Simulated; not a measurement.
# Li3HO: response at fixed volumes

Aim: for Li3HO, find the volume at zero pressure and compute its response at set volumes.

Method: DFT PBEsol, scalar-relativistic, plane waves, PAW.

**1. Starting point**

Symmetry: Pm-3m, No. 221, cubic system. The conventional cell has a = 4.320 Å, b = 4.320 Å, c = 4.320 Å, α = 90.00°, β = 90.00°, γ = 90.00°. H (site symmetry m-3m) is surrounded by 12 Li at 3.05 Å. O (site symmetry m-3m) has 6 Li at 2.16 Å as nearest neighbours. 

Structure file:

```xyz
5
Lattice="4.3200 0.0000 0.0000 0.0000 4.3200 0.0000 0.0000 0.0000 4.3200" Properties=species:S:1:pos:R:3 pbc="T T T"
H     0.0000    0.0000    0.0000
O     2.1600    2.1600    2.1600
Li    2.1600    2.1600    0.0000
Li    2.1600    0.0000    2.1600
Li    0.0000    2.1600    2.1600
```

The cell was made up by rule, so the compound may not exist in this form.

The cell is the ideal cubic antiperovskite prototype; whether it is the stable structure of this composition wasn't checked.

**2. Seeking zero pressure, try 1**

Input file input.yaml:

```yaml
crystal:
  lattice:
    - [4.32, 0.0, 0.0]
    - [0.0, 4.32, 0.0]
    - [0.0, 0.0, 4.32]
  atoms:
    - { symbol: H, position: [0.0, 0.0, 0.0] }
    - { symbol: O, position: [0.5, 0.5, 0.5] }
    - { symbol: Li, position: [0.5, 0.5, 0.0] }
    - { symbol: Li, position: [0.5, 0.0, 0.5] }
    - { symbol: Li, position: [0.0, 0.5, 0.5] }
basis:
  ecutwfc: 420
kpoints:
  mp_grid: { grid: [4, 4, 4] }
hamiltonian:
  xc: pbesol
scf:
  occupations: { method: gaussian, width: 0.05 }
output:
  forces: true
  stress: true
  eigenvalues: true
```

Started as:

```console
$ dft run input.yaml --threads 1 --pin off --max-ram 1228MiB --backend cpu --events-out ev --progress --plain --runs-dir out
```

Output, cut to the lines that bear on the results:

```text
[...]
SCF converged after 6 iterations
Free energy (F): -1187.398236 eV
[...]
E sigma→0 (E₀):  -1187.398236 eV
Fermi energy:    0.690031 eV
[...]
--- Forces (eV/Å), atoms counted from 1 ---
  atom   1  H     -0.00000000    -0.00000000     0.00000000
  atom   2  O      0.00000000    -0.00000000    -0.00000000
  atom   3  Li     0.00000000    -0.00000000     0.00000000
  atom   4  Li     0.00000000    -0.00000000    -0.00000000
  atom   5  Li     0.00000000     0.00000000     0.00000000
[...]
--- Stress (GPa, compression-positive) ---
      -10.215515      -0.000000       0.000000
        0.000000     -10.215515       0.000000
        0.000000      -0.000000     -10.215515
  P = ⅓ Tr σ = -10.2155 GPa (-102.155 kbar)
--- Band table (eV; the first three rows and the last of 10) ---
  k-point 0: bands = ["-45.0890", "-45.0689", "-45.0689", "-15.8634", "-2.3920", "-2.1886", "-2.1886", "-2.1886", "4.6169", "5.9137", "5.9137", "5.9137"]
[...]
```

Run time: 0.91 s. Hardware: 1 thread of Arm Neoverse V2, shared host; peak memory 0.28 GiB.

**3. Coarse point 2 of the search for the rest volume**

Changes to input.yaml since step 2:

```diff
@@ -2,5 +2,5 @@
   lattice:
-    - [4.32, 0.0, 0.0]
-    - [0.0, 4.32, 0.0]
-    - [0.0, 0.0, 4.32]
+    - [4.1937607854, 0.0, 0.0]
+    - [0.0, 4.1937607854, 0.0]
+    - [0.0, 0.0, 4.1937607854]
   atoms:
```

Started as:

```console
$ dft run input.yaml --threads 1 --pin off --max-ram 1228MiB --backend cpu --events-out ev --progress --plain --runs-dir out
```

Output, cut to the lines that bear on the results:

```text
[...]
SCF converged after 6 iterations
Free energy (F): -1187.827904 eV
[...]
E sigma→0 (E₀):  -1187.827904 eV
Fermi energy:    1.088384 eV
[...]
--- Forces (eV/Å), atoms counted from 1 ---
  atom   1  H     -0.00000000     0.00000000     0.00000000
  atom   2  O      0.00000000    -0.00000000    -0.00000000
  atom   3  Li     0.00000000    -0.00000000     0.00000000
  atom   4  Li     0.00000000    -0.00000000     0.00000000
  atom   5  Li     0.00000000    -0.00000000    -0.00000000
[...]
--- Stress (GPa, compression-positive) ---
       -9.770225       0.000000      -0.000000
        0.000000      -9.770225       0.000000
        0.000000       0.000000      -9.770225
  P = ⅓ Tr σ = -9.7702 GPa (-97.702 kbar)
--- Band table (eV; the first three rows and the last of 10) ---
  k-point 0: bands = ["-44.5558", "-44.5268", "-44.5268", "-15.7008", "-2.2178", "-2.0582", "-2.0582", "-2.0582", "5.4325", "6.5313", "6.5313", "6.5313"]
[...]
```

Wall time 0.87 s (1 thread of Arm Neoverse V2, shared host); peak memory 0.28 GiB.

**4. Seeking zero pressure, try 3**

Changes to input.yaml since step 3:

```diff
@@ -2,5 +2,5 @@
   lattice:
-    - [4.1937607854, 0.0, 0.0]
-    - [0.0, 4.1937607854, 0.0]
-    - [0.0, 0.0, 4.1937607854]
+    - [3.8931426465, 0.0, 0.0]
+    - [0.0, 3.8931426465, 0.0]
+    - [0.0, 0.0, 3.8931426465]
   atoms:
```

Started as:

```console
$ dft run input.yaml --threads 1 --pin off --max-ram 1228MiB --backend cpu --events-out ev --progress --plain --runs-dir out
```

Output, cut to the lines that bear on the results:

```text
[...]
SCF converged after 6 iterations
Free energy (F): -1188.599383 eV
[...]
E sigma→0 (E₀):  -1188.599383 eV
Fermi energy:    2.114814 eV
[...]
--- Forces (eV/Å), atoms counted from 1 ---
  atom   1  H     -0.00000000    -0.00000000    -0.00000000
  atom   2  O      0.00000000    -0.00000000     0.00000000
  atom   3  Li     0.00000000    -0.00000000     0.00000000
  atom   4  Li     0.00000000    -0.00000000     0.00000000
  atom   5  Li     0.00000000     0.00000000    -0.00000000
[...]
--- Stress (GPa, compression-positive) ---
       -6.101743       0.000000       0.000000
        0.000000      -6.101743       0.000000
        0.000000      -0.000000      -6.101743
  P = ⅓ Tr σ = -6.1017 GPa (-61.017 kbar)
--- Band table (eV; the first three rows and the last of 10) ---
  k-point 0: bands = ["-43.1352", "-43.0651", "-43.0651", "-15.1586", "-1.6561", "-1.6295", "-1.6295", "-1.6295", "7.8352", "8.2998", "8.2998", "8.2998", "9.5413"]
[...]
```

Wall time 0.84 s (1 thread of Arm Neoverse V2, shared host); peak memory 0.26 GiB.

**5. Coarse point 4 of the search for the rest volume**

Changes to input.yaml since step 4:

```diff
@@ -2,5 +2,5 @@
   lattice:
-    - [3.8931426465, 0.0, 0.0]
-    - [0.0, 3.8931426465, 0.0]
-    - [0.0, 0.0, 3.8931426465]
+    - [3.6910150845, 0.0, 0.0]
+    - [0.0, 3.6910150845, 0.0]
+    - [0.0, 0.0, 3.6910150845]
   atoms:
@@ -14,3 +14,3 @@
 kpoints:
-  mp_grid: { grid: [4, 4, 4] }
+  mp_grid: { grid: [6, 6, 6] }
 hamiltonian:
```

Started as:

```console
$ dft run input.yaml --threads 1 --pin off --max-ram 1228MiB --backend cpu --events-out ev --progress --plain --runs-dir out
```

Output, cut to the lines that bear on the results:

```text
[...]
SCF converged after 6 iterations
Free energy (F): -1188.781986 eV
[...]
E sigma→0 (E₀):  -1188.781986 eV
Fermi energy:    2.918682 eV
[...]
--- Forces (eV/Å), atoms counted from 1 ---
  atom   1  H     -0.00000000     0.00000000     0.00000000
  atom   2  O      0.00000000    -0.00000000    -0.00000000
  atom   3  Li     0.00000000    -0.00000000    -0.00000000
  atom   4  Li     0.00000000    -0.00000000    -0.00000000
  atom   5  Li     0.00000000     0.00000000     0.00000000
[...]
--- Stress (GPa, compression-positive) ---
        0.290829       0.000000       0.000000
       -0.000000       0.290829      -0.000000
        0.000000       0.000000       0.290829
  P = ⅓ Tr σ = 0.2908 GPa (2.908 kbar)
--- Band table (eV; the first three rows and the last of 20) ---
  k-point 0: bands = ["-42.0464", "-41.9186", "-41.9186", "-14.6141", "-1.2163", "-1.2163", "-1.2163", "-1.1261", "9.7863", "9.7863", "9.7863", "9.9108", "11.2034"]
[...]
```

It took 1.1 s on 1 thread of Arm Neoverse V2, shared host; peak memory 0.27 GiB.

Symmetry fixes shape and atoms, so only the volume is sought, on a coarse mesh:

| try | volume (Å³/atom) | pressure (GPa) |
| --- | --- | --- |
| 1 | 16.124 | -10.22 |
| 2 | 14.752 | -9.77 |
| 3 | 11.801 | -6.10 |
| 4 | 10.057 | 0.29 |

**6. Single point at 1.000 V0**

Changes to input.yaml since step 5:

```diff
@@ -2,5 +2,5 @@
   lattice:
-    - [3.6910150845, 0.0, 0.0]
-    - [0.0, 3.6910150845, 0.0]
-    - [0.0, 0.0, 3.6910150845]
+    - [3.691, 0.0, 0.0]
+    - [0.0, 3.691, 0.0]
+    - [0.0, 0.0, 3.691]
   atoms:
@@ -18,3 +18,3 @@
 scf:
-  occupations: { method: gaussian, width: 0.05 }
+  occupations: { method: gaussian, width: 0.02 }
 output:
```

Started as:

```console
$ dft run input.yaml --threads 1 --pin off --max-ram 1228MiB --backend cpu --events-out ev --progress --plain --runs-dir out
```

Output, cut to the lines that bear on the results:

```text
Warning: RAYON_NUM_THREADS=1 ignored (pool sized by the plan → 1); use --threads N
[...]
Pseudopotentials: kind: paw
Pseudopotential: H, paw, valence charge 1, recommended cutoff 420 eV (normal), H.paw
Pseudopotential: O, paw, valence charge 6, recommended cutoff 420 eV (normal), O.paw
Pseudopotential: Li, paw, valence charge 3, recommended cutoff 420 eV (normal), Li.paw
Functional definition: PBEsol
[...]
Crystal: 5 atoms, lattice volume = 50.284 Å³
Basis set: ecut = 420 eV, 1021 PW (Γ), exchange–correlation on 50×50×50 points (8 copies of the dense FFT grid, shifted against one another)
Bands: 13, of which v1, the nominal top of the filled ones, is band 8 counted from 1 (7 counted from 0)
Symmetry: 48 space group operations
Space group: Pm-3m (ITA 221), of the structure as read, at distance tolerance 3.7e-5 Å
k-points: 20 of 216
[...]
SCF iter   6: F=-1188.781986 eV  HF=-1188.781986 eV  |F-HF|=2.30e-10  |Δ(HF+E_count)|=   7.96e-9  Δρ=7.99e-7  dr2=1.74e-10  ethr=3.61e-10  ⟨swp⟩=4.8  Hψ=1016  notcnv=0
[...]
SCF converged after 6 iterations
Free energy (F): -1188.781986 eV
[...]
E sigma→0 (E₀):  -1188.781986 eV
Fermi energy:    2.918748 eV
[...]
--- Forces (eV/Å), atoms counted from 1 ---
  atom   1  H     -0.00000000     0.00000000     0.00000000
  atom   2  O      0.00000000    -0.00000000     0.00000000
  atom   3  Li     0.00000000     0.00000000    -0.00000000
  atom   4  Li     0.00000000    -0.00000000    -0.00000000
  atom   5  Li     0.00000000     0.00000000     0.00000000
[...]
--- Stress (GPa, compression-positive) ---
        0.291495      -0.000000       0.000000
        0.000000       0.291495       0.000000
        0.000000       0.000000       0.291495
  P = ⅓ Tr σ = 0.2915 GPa (2.915 kbar)
--- Band table (eV; the first three rows and the last of 20) ---
  k-point 0: bands = ["-42.0463", "-41.9185", "-41.9185", "-14.6141", "-1.2162", "-1.2162", "-1.2162", "-1.1261", "9.7865", "9.7865", "9.7865", "9.9109", "11.2035"]
[...]
```

It took 1.1 s on 1 thread of Arm Neoverse V2, shared host; peak memory 0.27 GiB.

**7. A run with other settings**

Changes to input.yaml since step 6:

```diff
@@ -18,6 +18,7 @@
 scf:
-  occupations: { method: gaussian, width: 0.02 }
+  occupations: { method: fixed }
+  max_iter: 75
 output:
   forces: true
+  eigenvalues: true
   stress: true
-  eigenvalues: true
```

Started as:

```console
$ dft run input.yaml --threads 1 --pin off --max-ram 1228MiB --backend cpu --events-out ev --progress --plain --runs-dir out
```

Output, cut to the lines that bear on the results:

```text
Warning: RAYON_NUM_THREADS=1 ignored (pool sized by the plan → 1); use --threads N
[...]
[... 5 set-up lines as earlier in the session ...]
[...]
Crystal: 5 atoms, lattice volume = 50.284 Å³
Basis set: ecut = 420 eV, 1021 PW (Γ), exchange–correlation on 50×50×50 points (8 copies of the dense FFT grid, shifted against one another)
Bands: 13, of which v1, the nominal top of the filled ones, is band 8 counted from 1 (7 counted from 0)
[... 2 set-up lines as earlier in the session ...]
k-points: 20 of 216
[...]
SCF iter   7: F=-1188.781986 eV  HF=-1188.781986 eV  |F-HF|=1.91e-10  |Δ(HF+E_count)|=   2.42e-8  Δρ=1.15e-6  dr2=3.48e-10  ethr=7.70e-11  ⟨swp⟩=1.0  Hψ=740  notcnv=0
[...]
SCF converged after 7 iterations
Free energy (F): -1188.781986 eV
[...]
E sigma→0 (E₀):  -1188.781986 eV
Fermi energy:    1.386091 eV
[...]
--- Forces (eV/Å), atoms counted from 1 ---
  atom   1  H     -0.00000000     0.00000000     0.00000000
  atom   2  O     -0.00000000     0.00000000    -0.00000000
  atom   3  Li     0.00000000    -0.00000000    -0.00000000
  atom   4  Li     0.00000000    -0.00000000    -0.00000000
  atom   5  Li     0.00000000     0.00000000     0.00000000
[...]
--- Stress (GPa, compression-positive) ---
        0.291524      -0.000000       0.000000
       -0.000000       0.291524       0.000000
        0.000000       0.000000       0.291524
  P = ⅓ Tr σ = 0.2915 GPa (2.915 kbar)
--- Band table (eV; the first three rows and the last of 20) ---
  k-point 0: bands = ["-42.0463", "-41.9185", "-41.9185", "-14.6141", "-1.2162", "-1.2162", "-1.2162", "-1.1261", "9.7865", "9.7865", "9.7865", "9.9110", "11.2035"]
[...]
```

Run time: 1.1 s. Hardware: 1 thread of Arm Neoverse V2, shared host; peak memory 0.26 GiB.

**8. A look at that input**

This run ends as converged. Convergence says nothing about whether the input makes sense.

Fixed occupations are right only where a gap separates filled from empty bands at every k-point. This system has one (3.07 eV on the mesh), so they are sound here.

The occupations need no remedy; a run with other occupations serves as a check.

| run | ending | energy change | pressure (GPa) | gap (eV) | force (eV/Å) | cycles | time |
| --- | --- | --- | --- | --- | --- | --- | --- |
| step 6 | converged | 0 | 0.3 | 3.07 | 0.00 | 6 | 1.1 s |
| altered | converged | 0.0 meV/atom (σ→0) | 0.3 | 3.07 | 0.00 | 7 | 1.1 s |

Cost: 7 SCF cycles against 6.

[end of part 1 of 2]
